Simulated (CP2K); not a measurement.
# PM6 run of CH7NSn (SMILES C[NH][SnH3]), part 2 of 2

CP2K 2026.2. The steps go on from the part before.

### 3 The triplet, same level

molecule.xyz

```xyz
10

C     -0.898400     0.758000    -0.879200
N     -0.343000    -0.532900    -0.516500
Sn     0.897300    -0.629400     1.085100
H     -1.664200     0.637600    -1.652700
H     -1.396800     1.201100    -0.011700
H     -0.168200     1.494600    -1.247500
H      0.037300    -1.004000    -1.326200
H      1.451700    -2.239000     1.169900
H     -0.052600    -0.195500     2.433700
H      2.220200     0.458400     0.948000
```

cp2k_ase.py

```python
import numpy as np
from ase.io import read
from ase.calculators.cp2k import CP2K

atoms = read("molecule.xyz")
atoms.set_cell([19.9, 19.7, 20.1])
atoms.center()
cp2k_input = """
&FORCE_EVAL
 METHOD Quickstep
 &DFT
  MULTIPLICITY 3
  SPIN_POLARIZED T
  &QS
   METHOD PM6
   EPS_DEFAULT 1.0E-10
   &SE
    &COULOMB
     CUTOFF [angstrom] 50
     RC_RANGE [angstrom] 0
    &END COULOMB
    &EXCHANGE
     CUTOFF [angstrom] 50
     RC_RANGE [angstrom] 0
    &END EXCHANGE
   &END SE
  &END QS
  ! isolated system
  &POISSON
   PERIODIC NONE
   POISSON_SOLVER ANALYTIC
  &END POISSON
  &SCF
   SCF_GUESS ATOMIC
   EPS_SCF 1.0E-07
   MAX_SCF 100
   ADDED_MOS 8
   &DIAGONALIZATION
    ALGORITHM STANDARD
   &END DIAGONALIZATION
   &MIXING
    METHOD DIRECT_P_MIXING
    ALPHA 0.4
   &END MIXING
  &END SCF
  &PRINT
   &MOMENTS
    PERIODIC F
    REFERENCE COM
    MAX_MOMENT 1
   &END MOMENTS
   &MO ON
    ENERGIES T
    OCCUPATION_NUMBERS T
    NDIGITS 6
    &EACH
     QS_SCF 0
    &END EACH
    ADD_LAST NUMERIC
   &END MO
   &HIRSHFELD OFF
   &END HIRSHFELD
  &END PRINT
 &END DFT
 ! atoms, cell and kinds
 &SUBSYS
 &END SUBSYS
&END FORCE_EVAL
"""
cp2k = CP2K(command="cp2k.psmp -s", label="job", inp=cp2k_input, basis_set=None, basis_set_file=None, potential_file=None, pseudo_potential=None, xc=None, cutoff=None, max_scf=None, charge=None, uks=False,
            force_eval_method=None, print_level="LOW", poisson_solver=None, stress_tensor=False)
atoms.calc = cp2k
e = atoms.get_potential_energy()
f = atoms.get_forces()
print(f"energy = {e:.6f} eV")
print("forces (eV/angstrom):")
for s, v in zip(atoms.get_chemical_symbols(), f):
    print(f"{s:2s} {v[0]:10.5f} {v[1]:10.5f} {v[2]:10.5f}")
```

Started as:

```
$ OMP_NUM_THREADS=1 python cp2k_ase.py
```

Standard output:

```text
energy = -466.834422 eV
forces (eV/angstrom):
C    -1.75550   -0.09885   -0.10190
N     1.98792    1.67707   -1.47859
Sn    0.42145   -0.52852    1.59210
H    -0.21140    0.24559   -0.29671
H    -0.11474    0.31778    0.22921
H     0.29469   -0.26510    0.07087
H    -0.78728   -1.12240   -0.43092
H     0.12534   -0.01290    0.26054
H     0.19565   -0.09413    0.18489
H    -0.15613   -0.11854   -0.02949
```

job.out:

```text
CP2K| version string:                                       CP2K version 2026.2
 CP2K| Input file name                                                   job.inp

 GLOBAL| Basis set file name                                           BASIS_SET
 GLOBAL| Potential file name                                           POTENTIAL
 GLOBAL| Coordinate file name                                      __STD_INPUT__
 GLOBAL| Method name                                                        CP2K
 GLOBAL| Project name                                                        job
 GLOBAL| Run type                                                   ENERGY_FORCE
 GLOBAL| FFT library                                                       FFTW3
 GLOBAL| Diagonalization library                                       ScaLAPACK
 GLOBAL| Global print level                                                  LOW
 GLOBAL| Total number of message passing processes                             1
 GLOBAL| Number of threads for this process                                    1
 GLOBAL| CPU model name                                                  UNKNOWN

 GENERATE|  Preliminary Number of Bonds generated:                             0
 GENERATE|  Achieved consistency in connectivity generation.

 *** WARNING in qs_kind_types.F:2264 :: Information provided in the input ***
 *** file regarding BASIS for KIND <C> will be ignored!                   ***

 *** WARNING in qs_kind_types.F:2264 :: Information provided in the input ***
 *** file regarding BASIS for KIND <N> will be ignored!                   ***

 *** WARNING in qs_kind_types.F:2264 :: Information provided in the input ***
 *** file regarding BASIS for KIND <Sn> will be ignored!                  ***

 *** WARNING in qs_kind_types.F:2264 :: Information provided in the input ***
 *** file regarding BASIS for KIND <H> will be ignored!                   ***

                                   2008 - 2015

 SEMIEMPIRICAL|                             Coulomb Integral cutoff/taper values
 SEMIEMPIRICAL| Cutoff [a.u.]                                             94.486
 SEMIEMPIRICAL| Taper  [a.u.]                                             94.486
 SEMIEMPIRICAL| Range  [a.u.]                                              0.000

 SEMIEMPIRICAL|                            Exchange Integral cutoff/taper values
 SEMIEMPIRICAL| Cutoff [a.u.]                                             94.486
 SEMIEMPIRICAL| Taper  [a.u.]                                             94.486
 SEMIEMPIRICAL| Range  [a.u.]                                              0.000

 TOTAL NUMBERS AND MAXIMUM NUMBERS

  Total number of            - Atomic kinds:                                   4
                             - Atoms:                                         10
                             - Shell sets:                                    13
                             - Shells:                                        13
                             - Primitive Cartesian functions:                 78
                             - Cartesian basis functions:                     19
                             - Spherical basis functions:                     19

  Maximum angular momentum of the orbital basis functions:                     1

 SCF PARAMETERS         Density guess:                                    ATOMIC
                        --------------------------------------------------------
                        max_scf:                                             100
                        max_scf_history:                                       0
                        max_diis:                                              4
                        --------------------------------------------------------
                        eps_scf:                                        1.00E-07
                        eps_scf_history:                                0.00E+00
                        eps_diis:                                       1.00E-01
                        eps_eigval:                                     1.00E-05
                        --------------------------------------------------------
                        level_shift [a.u.]:                             0.000000
                        added MOs                                         8    8
                        --------------------------------------------------------
                        Mixing method:                           DIRECT_P_MIXING
                        --------------------------------------------------------
                        No outer SCF

 Extrapolation method: initial_guess

 Spin 1

 Number of electrons:                                                         11
 Number of occupied orbitals:                                                 11
 Number of molecular orbitals:                                                19

 Spin 2

 Number of electrons:                                                          9
 Number of occupied orbitals:                                                  9
 Number of molecular orbitals:                                                17

 Number of orbital functions:                                                 19
 Number of independent orbital functions:                                     19

 SCF WAVEFUNCTION OPTIMIZATION

  Step     Update method      Time    Convergence         Total energy    Change
  ------------------------------------------------------------------------------
     1 P_Mix/Diag. 0.40E+00    0.0     0.39823551       -11.8730563143 -1.19E+01
     2 P_Mix/Diag. 0.40E+00    0.0     0.24441191       -13.5923317477 -1.72E+00
     3 P_Mix/Diag. 0.40E+00    0.0     0.17410312       -14.8648812366 -1.27E+00
     4 P_Mix/Diag. 0.40E+00    0.0     0.12832362       -15.7205693776 -8.56E-01
     5 P_Mix/Diag. 0.40E+00    0.0     0.09215368       -16.2694924795 -5.49E-01
     6 DIIS/Diag.  0.50E-02    0.0     0.10321083       -16.6128548047 -3.43E-01
     7 P_Mix/Diag. 0.40E+00    0.0     0.00367424       -17.1556329377 -5.43E-01
     8 DIIS/Diag.  0.45E-03    0.0     0.00419521       -17.1556803742 -4.74E-05
     9 DIIS/Diag.  0.10E-02    0.0     0.00192548       -17.1558007606 -1.20E-04
    10 DIIS/Diag.  0.14E-02    0.0     0.00182416       -17.1557641800  3.66E-05
    11 DIIS/Diag.  0.78E-03    0.0     0.00275963       -17.1558098850 -4.57E-05
    12 DIIS/Diag.  0.12E-02    0.0     0.00913030       -17.1557641119  4.58E-05
    13 DIIS/Diag.  0.48E-04    0.0     0.00043242       -17.1558497741 -8.57E-05
    14 DIIS/Diag.  0.18E-04    0.0     0.00010306       -17.1558500033 -2.29E-07
    15 DIIS/Diag.  0.96E-05    0.0     0.00011960       -17.1558500430 -3.97E-08
    16 DIIS/Diag.  0.33E-05    0.0     0.00003120       -17.1558500668 -2.38E-08
    17 DIIS/Diag.  0.17E-05    0.0     0.00000803       -17.1558500686 -1.80E-09
    18 DIIS/Diag.  0.11E-05    0.0     0.00000597       -17.1558500687 -1.05E-10
    19 DIIS/Diag.  0.64E-06    0.0     0.00000164       -17.1558500688 -4.33E-11
    20 DIIS/Diag.  0.47E-06    0.0     0.00000252       -17.1558500688 -9.49E-12
    21 DIIS/Diag.  0.20E-06    0.0     0.00000067       -17.1558500688 -7.30E-12
    22 DIIS/Diag.  0.18E-06    0.0     0.00000147       -17.1558500688 -1.07E-13
    23 DIIS/Diag.  0.65E-07    0.0     0.00000025       -17.1558500688 -1.56E-12
    24 DIIS/Diag.  0.43E-07    0.0     0.00000059       -17.1558500688 -1.81E-13
    25 DIIS/Diag.  0.82E-07    0.0     0.00000020       -17.1558500688  1.46E-13
    26 DIIS/Diag.  0.61E-07    0.0     0.00000024       -17.1558500688 -1.35E-13
    27 DIIS/Diag.  0.41E-07    0.0     0.00000004       -17.1558500688 -7.82E-14

  *** SCF run converged in    27 steps ***

  Core-core repulsion energy [eV]:                           1012.96147210985612
  Core Hamiltonian energy [eV]:                              -721.23840562675264
  Two-electron integral energy [eV]:                        -1517.11497617982695
  Electronic energy [eV]:                                   -1479.79589371666611

  Total energy [eV]:                                         -466.83442160681005

  Atomic reference energy [eV]:                               471.47816131568436
  Heat of formation [kcal/mol]:                               107.08719015988295

 MO| ALPHA EIGENVALUES AND OCCUPATION NUMBERS
 MO|
 MO|  Index      Eigenvalue [a.u.]        Eigenvalue [eV]             Occupation
 MO|      1              -1.131089             -30.778503               1.000000
 MO|      2              -0.876163             -23.841597               1.000000
 MO|      3              -0.668339             -18.186431               1.000000
 MO|      4              -0.626399             -17.045175               1.000000
 MO|      5              -0.572244             -15.571556               1.000000
 MO|      6              -0.543146             -14.779749               1.000000
 MO|      7              -0.463649             -12.616520               1.000000
 MO|      8              -0.439429             -11.957479               1.000000
 MO|      9              -0.397698             -10.821920               1.000000
 MO|     10              -0.390884             -10.636490               1.000000
 MO|     11              -0.201004              -5.469590               1.000000
 MO|     12               0.095213               2.590880               0.000000
 MO|     13               0.128740               3.503180               0.000000
 MO|     14               0.153067               4.165159               0.000000
 MO|     15               0.159153               4.330776               0.000000
 MO|     16               0.184789               5.028366               0.000000
 MO|     17               0.190039               5.171212               0.000000
 MO|     18               0.204381               5.561491               0.000000
 MO|     19               0.228476               6.217153               0.000000
 MO| Sum:                                                              11.000000
 MO| E(Fermi):           -0.201004 a.u.         -5.469590 eV
 MO| Band gap:            0.296217 a.u.          8.060470 eV

 MO| BETA EIGENVALUES AND OCCUPATION NUMBERS
 MO|
 MO|  Index      Eigenvalue [a.u.]        Eigenvalue [eV]             Occupation
 MO|      1              -1.064724             -28.972614               1.000000
 MO|      2              -0.843443             -22.951264               1.000000
 MO|      3              -0.649436             -17.672047               1.000000
 MO|      4              -0.591913             -16.106774               1.000000
 MO|      5              -0.534070             -14.532797               1.000000
 MO|      6              -0.515947             -14.039622               1.000000
 MO|      7              -0.422226             -11.489365               1.000000
 MO|      8              -0.390036             -10.613413               1.000000
 MO|      9              -0.385304             -10.484644               1.000000
 MO|     10              -0.025471              -0.693112               0.000000
 MO|     11               0.091428               2.487894               0.000000
 MO|     12               0.134554               3.661388               0.000000
 MO|     13               0.161974               4.407541               0.000000
 MO|     14               0.167747               4.564625               0.000000
 MO|     15               0.181192               4.930472               0.000000
 MO|     16               0.195308               5.314604               0.000000
 MO|     17               0.198896               5.412247               0.000000
 MO| Sum:                                                               9.000000
 MO| E(Fermi):           -0.385304 a.u.        -10.484644 eV
 MO| Band gap:            0.359832 a.u.          9.791532 eV

 SE_DIPOLE| Dipole type                                             non-periodic
 SE_DIPOLE| Moment [a.u.]           0.30647401      -0.33993106       0.77464133
 SE_DIPOLE| Moment [Debye]          0.77897916      -0.86401850       1.96894169
 SE_DIPOLE| Derivative [a.u.]       0.00000000       0.00000000       0.00000000

 ENERGY| Total FORCE_EVAL ( QS ) energy [hartree]            -17.155850068769354

 -------------------------------------------------------------------------------
 -                                                                             -
 -                                T I M I N G                                  -
 -                                                                             -
 -------------------------------------------------------------------------------
 SUBROUTINE                       CALLS  ASD         SELF TIME        TOTAL TIME
                                MAXIMUM       AVERAGE  MAXIMUM  AVERAGE  MAXIMUM
 CP2K                                 1  1.0    0.061    0.061    0.168    0.168
 qs_forces                            1  2.0    0.000    0.000    0.092    0.092
 qs_energies                          1  3.0    0.000    0.000    0.089    0.089
 scf_env_do_scf                       1  4.0    0.000    0.000    0.087    0.087
 scf_env_do_scf_inner_loop           27  5.0    0.002    0.002    0.087    0.087
 qs_scf_new_mos                      27  6.0    0.000    0.000    0.062    0.062
 calculate_dm_sparse                 54  7.0    0.000    0.000    0.041    0.041
 cp_dbcsr_plus_fm_fm_t               54  8.0    0.001    0.001    0.041    0.041
 dbcsr_multiply_generic              54  9.0    0.002    0.002    0.031    0.031
 rebuild_ks_matrix                   28  6.9    0.000    0.000    0.020    0.020
 build_se_fock_matrix                28  7.9    0.000    0.000    0.020    0.020
 qs_ks_update_qs_env                 27  6.0    0.000    0.000    0.020    0.020
 make_m2s                           108 10.0    0.001    0.001    0.016    0.016
 build_fock_matrix_coulomb           28  8.9    0.004    0.004    0.015    0.015
 dbcsr_finalize                     969 11.1    0.003    0.003    0.011    0.011
 -------------------------------------------------------------------------------

 -------------------------------------------------------------------------------
```

Wall time 1.3 s (1 thread of Arm Neoverse N1, shared host); peak memory 0.14 GiB.

### 4 Summary of results

What follows sums up all 2 parts.

At PM6:

```
                                        quantity           value
                           singlet: total energy    -17.24907 Eh
                          singlet: dipole moment          1.77 D
                            singlet: HOMO energy        -8.38 eV
                            singlet: LUMO energy         1.55 eV
                          singlet: HOMO–LUMO gap         9.93 eV
                      singlet: heat of formation   48.6 kcal/mol
                           triplet: total energy    -17.15585 Eh
                          triplet: dipole moment          2.29 D
     triplet: HOMO energy (highest over α and β)        -5.47 eV
      triplet: LUMO energy (lowest over α and β)        -0.69 eV
                      triplet: heat of formation  107.1 kcal/mol
vertical energy of the triplet above the singlet        2.537 eV
```

**Reading.** At this shape the triplet lies 2.54 eV (58 kcal/mol) above the singlet.
